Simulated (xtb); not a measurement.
# A workflow on C2H8O2Si (dimethylsilanediol)

We compute a structure relaxation (GFN2-xTB), then the harmonic vibrations, then vibrational wavenumbers (GFN2-xTB) of C2H8O2Si (dimethylsilanediol). 

Program for the calculation: xtb 6.7.1 later snapshot.

## 1. Starting point

C2H8O2Si has 13 atoms, charge 0, and is taken as a singlet. As SMILES, `C[Si](C)(O)O`. Geometry: a rough force-field guess. This is one conformer, not always the lowest. The run starts from this shape.

Bond lengths: C1–Si2 1.812 Å, Si2–C3 1.854 Å, Si2–O4 1.642 Å, Si2–O5 1.659 Å, C1–H6 1.158 Å, C1–H7 1.115 Å, C1–H8 1.048 Å, C3–H9 1.153 Å, C3–H10 1.070 Å, C3–H11 1.081 Å, O4–H12 1.001 Å, O5–H13 0.977 Å. Some angles: C1–Si2–C3 107.2°, C1–Si2–O4 113.2°, C1–Si2–O5 111.9°, C3–Si2–O4 109.6°, C3–Si2–O5 111.0°, O4–Si2–O5 104.1°, Si2–C1–H6 111.4°, Si2–C1–H7 112.1°, Si2–C1–H8 114.3°, Si2–C3–H9 108.1°.

## 2. A structure relaxation at GFN2-xTB (run 1)

Contents of .CHRG:

```
0
```

Contents of .UHF:

```
0
```

Contents of geom.xyz:

```xyz
13

C     -1.391800     0.442700    -0.679300
Si     0.107700     0.245400     0.319200
C      1.205100    -0.952500    -0.573300
O     -0.193900    -0.308400     1.835600
O      0.881900     1.692000     0.564100
H     -2.123200     1.200100    -0.196900
H     -1.175100     0.893100    -1.675900
H     -1.926700    -0.445300    -0.835400
H      2.158600    -1.101300     0.056800
H      1.520700    -0.572300    -1.522700
H      0.734300    -1.920700    -0.674300
H     -0.713600    -1.162500     1.893200
H      0.936300     1.954900     1.503600
```

On the command line:

```
$ xtb geom.xyz --gfn 2 --opt vtight | tee geom.out
```

Output:

```text
* xtb version 6.7.1
[...]
          :  # basis functions                  34          :
[...]
          :  # electrons                        32          :
[...]
          :  Hamiltonian                  GFN2-xTB          :
[...]
          :  net charge                          0          :
          :  unpaired electrons                  0          :
[...]
   *** convergence criteria satisfied after 12 iterations ***
[...]
   *** GEOMETRY OPTIMIZATION CONVERGED AFTER 18 ITERATIONS ***
[...]
   *** convergence criteria satisfied after 3 iterations ***
[...]
         ::                     SUMMARY                     ::
         :::::::::::::::::::::::::::::::::::::::::::::::::::::
         :: total energy             -18.304183207422 Eh    ::
         :: gradient norm              0.000112689001 Eh/a0 ::
         :: HOMO-LUMO gap              7.294227272261 eV    ::
         ::.................................................::
         :: SCC energy               -18.493338746610 Eh    ::
         :: -> isotropic ES            0.068553143660 Eh    ::
         :: -> anisotropic ES          0.003260955049 Eh    ::
         :: -> anisotropic XC          0.004822199110 Eh    ::
         :: -> dispersion             -0.006973041317 Eh    ::
         :: repulsion energy           0.189155539188 Eh    ::
         :: add. restraining           0.000000000000 Eh    ::
         :: total charge              -0.000000000000 e     ::
         :::::::::::::::::::::::::::::::::::::::::::::::::::::
[...]
          | TOTAL ENERGY              -18.304183207422 Eh   |
          | GRADIENT NORM               0.000112689001 Eh/α |
          | HOMO-LUMO GAP               7.294227272261 eV   |
           -------------------------------------------------
[...]
```

Standard error:

```text
normal termination of xtb
```

It also wrote xtbopt.xyz:

```text
13
 energy: -18.304183207422 gnorm: 0.000112689001 xtb: 6.7.1
C           -1.47046977835301        0.49364806497155       -0.68857003459761
Si           0.11407325828628        0.22963729422405        0.32915182993311
C            1.28053856558493       -0.98763250283146       -0.54855742358700
O           -0.23753450443561       -0.26788000356328        1.85620643895974
O            0.87969620317342        1.65006654424167        0.54253903617071
H           -2.19192091306777        1.09514253637982       -0.14291318930640
H           -1.25395280459886        1.00950455300079       -1.61765455759199
H           -1.95169667258937       -0.44604117340801       -0.94353646638563
H            2.13427701484397       -1.23221424319269        0.07684088613689
H            1.66355272648554       -0.56245565448586       -1.46977638415230
H            0.78081679245624       -1.91786144440364       -0.80287437095370
H           -0.69183436277865       -1.09264080867348        1.99595646116783
H            0.96475447499288        1.99392683774056        1.42788777420634
```

Wall time 0.12 s (1 thread of Arm Neoverse V1, shared host).

Step by step:

| step | energy from the first frame kept (eV) |
| --- | --- |
| 0 | 0.0000 |
| 1 | -0.3381 |
| 2 | -0.3882 |
| 3 | -0.3934 |
| 4 | -0.3959 |
| 5 | -0.3968 |
| 6 | -0.3973 |
| 7 | -0.3976 |
| 8 | -0.3978 |
| 9 | -0.3980 |
| 10 | -0.3983 |
| 11 | -0.3984 |
| 12 | -0.3985 |
| 13 | -0.3985 |
| 14 | -0.3985 |
| 15 | -0.3985 |
| 16 | -0.3985 |
| 17 | -0.3985 |

After the run. Bond lengths: C1–Si2 1.902 Å, Si2–C3 1.901 Å, Si2–O4 1.644 Å, Si2–O5 1.628 Å, C1–H6 1.086 Å, C1–H7 1.085 Å, C1–H8 1.086 Å, C3–H9 1.086 Å, C3–H10 1.084 Å, C3–H11 1.086 Å, O4–H12 0.952 Å, O5–H13 0.954 Å. Some angles: C1–Si2–C3 110.7°, C1–Si2–O4 111.2°, C1–Si2–O5 109.9°, C3–Si2–O4 111.5°, C3–Si2–O5 109.3°, O4–Si2–O5 104.1°, Si2–C1–H6 111.2°, Si2–C1–H7 111.0°, Si2–C1–H8 112.0°, Si2–C3–H9 111.1°.

## 3. The harmonic vibrations at GFN2-xTB (run 2)

.CHRG is that of step 2.

.UHF is that of step 2.

Contents of mol.xyz:

```xyz
13
start
C     -1.47047000     0.49364800    -0.68857000
Si     0.11407300     0.22963700     0.32915200
C      1.28053900    -0.98763300    -0.54855700
O     -0.23753500    -0.26788000     1.85620600
O      0.87969600     1.65006700     0.54253900
H     -2.19192100     1.09514300    -0.14291300
H     -1.25395300     1.00950500    -1.61765500
H     -1.95169700    -0.44604100    -0.94353600
H      2.13427700    -1.23221400     0.07684100
H      1.66355300    -0.56245600    -1.46977600
H      0.78081700    -1.91786100    -0.80287400
H     -0.69183400    -1.09264100     1.99595600
H      0.96475400     1.99392700     1.42788800
```

On the command line:

```
$ xtb mol.xyz --hess --gfn 2 > xtb.out
```

Output:

```text
* xtb version 6.7.1
[...]
          :  # basis functions                  34          :
[...]
          :  # electrons                        32          :
[...]
          :  Hamiltonian                  GFN2-xTB          :
[...]
          :  net charge                          0          :
          :  unpaired electrons                  0          :
[...]
   *** convergence criteria satisfied after 11 iterations ***
[...]
         ::                     SUMMARY                     ::
         :::::::::::::::::::::::::::::::::::::::::::::::::::::
         :: total energy             -18.304183205981 Eh    ::
         :: gradient norm              0.000114144943 Eh/a0 ::
         :: HOMO-LUMO gap              7.294351300722 eV    ::
         ::.................................................::
         :: SCC energy               -18.493338798601 Eh    ::
         :: -> isotropic ES            0.068564920636 Eh    ::
         :: -> anisotropic ES          0.003261275476 Eh    ::
         :: -> anisotropic XC          0.004822251439 Eh    ::
         :: -> dispersion             -0.006973086175 Eh    ::
         :: repulsion energy           0.189155592620 Eh    ::
         :: add. restraining           0.000000000000 Eh    ::
         :: total charge              -0.000000000000 e     ::
         :::::::::::::::::::::::::::::::::::::::::::::::::::::
[...]
        16        2.0000           -0.3812771             -10.3751 (HOMO)
        17                         -0.1132189              -3.0808 (LUMO)
[...]
          | TOTAL ENERGY              -18.304183207418 Eh   |
          | TOTAL ENTHALPY            -18.194501274364 Eh   |
          | TOTAL FREE ENERGY         -18.235413489812 Eh   |
          | GRADIENT NORM               0.000112891109 Eh/α |
[...]
```

Standard error:

```text
normal termination of xtb
```

Wall time 0.34 s (1 thread of Arm Neoverse V1, shared host).

## 4. Vibrational wavenumbers at GFN2-xTB (intensities PTB) (run 3)

.CHRG is that of step 3.

.UHF is that of step 3.

Contents of start.xyz:

```xyz
13
C2H8O2Si
C     -1.470470     0.493648    -0.688570
Si     0.114073     0.229637     0.329152
C      1.280539    -0.987633    -0.548557
O     -0.237535    -0.267880     1.856206
O      0.879696     1.650067     0.542539
H     -2.191921     1.095143    -0.142913
H     -1.253953     1.009505    -1.617655
H     -1.951697    -0.446041    -0.943536
H      2.134277    -1.232214     0.076841
H      1.663553    -0.562456    -1.469776
H      0.780817    -1.917861    -0.802874
H     -0.691834    -1.092641     1.995956
H      0.964754     1.993927     1.427888
```

On the command line:

```
$ xtb start.xyz --ptb --raman --hess | tee xtb.out
```

Output:

```text
* xtb version 6.7.1
[...]
          :  # basis functions                  34          :
[...]
          :  # electrons                        32          :
[...]
          :  Hamiltonian                  GFN2-xTB          :
[...]
          :  net charge                          0          :
          :  unpaired electrons                  0          :
[...]
   *** convergence criteria satisfied after 11 iterations ***
[...]
         ::                     SUMMARY                     ::
         :::::::::::::::::::::::::::::::::::::::::::::::::::::
         :: total energy             -18.304183205981 Eh    ::
         :: gradient norm              0.000114144943 Eh/a0 ::
         :: HOMO-LUMO gap              7.294351300722 eV    ::
         ::.................................................::
         :: SCC energy               -18.493338798601 Eh    ::
         :: -> isotropic ES            0.068564920636 Eh    ::
         :: -> anisotropic ES          0.003261275476 Eh    ::
         :: -> anisotropic XC          0.004822251439 Eh    ::
         :: -> dispersion             -0.006973086175 Eh    ::
         :: repulsion energy           0.189155592620 Eh    ::
         :: add. restraining           0.000000000000 Eh    ::
         :: total charge              -0.000000000000 e     ::
         :::::::::::::::::::::::::::::::::::::::::::::::::::::
[...]
        16        2.0000           -0.3812771             -10.3751 (HOMO)
        17                         -0.1132189              -3.0808 (LUMO)
[...]
          | TOTAL ENERGY              -18.304183207418 Eh   |
          | TOTAL ENTHALPY            -18.194501274364 Eh   |
          | TOTAL FREE ENERGY         -18.235413489812 Eh   |
          | GRADIENT NORM               0.000112891109 Eh/α |
[...]
```

Standard error:

```text
normal termination of xtb
```

It took 3.9 s on 1 thread of Arm Neoverse V1, shared host.

## 5. What came out

| quantity | value |
| --- | --- |
| run 1, GFN2-xTB: total energy at the end | -18.30418 Eh |
| run 1, GFN2-xTB: dipole moment | 1.76 D |
| run 1, GFN2-xTB: HOMO energy | -10.38 eV |
| run 1, GFN2-xTB: LUMO energy | -3.08 eV |
| run 1, GFN2-xTB: HOMO–LUMO gap | 7.29 eV |
| run 1, GFN2-xTB: dispersion energy | -18.31 kJ/mol |
| run 1, GFN2-xTB: mean polarisability (D4 model) | 67.0 bohr³ |
| run 2, GFN2-xTB: lowest harmonic wavenumber | 57i cm⁻¹ (imaginary) |
| run 2, GFN2-xTB: highest harmonic wavenumber | 3706 cm⁻¹ |

The optimisation (run 1, GFN2-xTB) took 18 steps and changed the energy by -0.399 eV. Mulliken charges (run 1, GFN2-xTB) run from -0.49 on O4 to +0.59 on Si2. 1 mode is imaginary (lowest 57i cm⁻¹): a first-order saddle point. Mulliken charges (run 2, GFN2-xTB) run from -0.49 on O4 to +0.59 on Si2. Mulliken charges (run 3, GFN2-xTB) run from -0.49 on O4 to +0.59 on Si2.
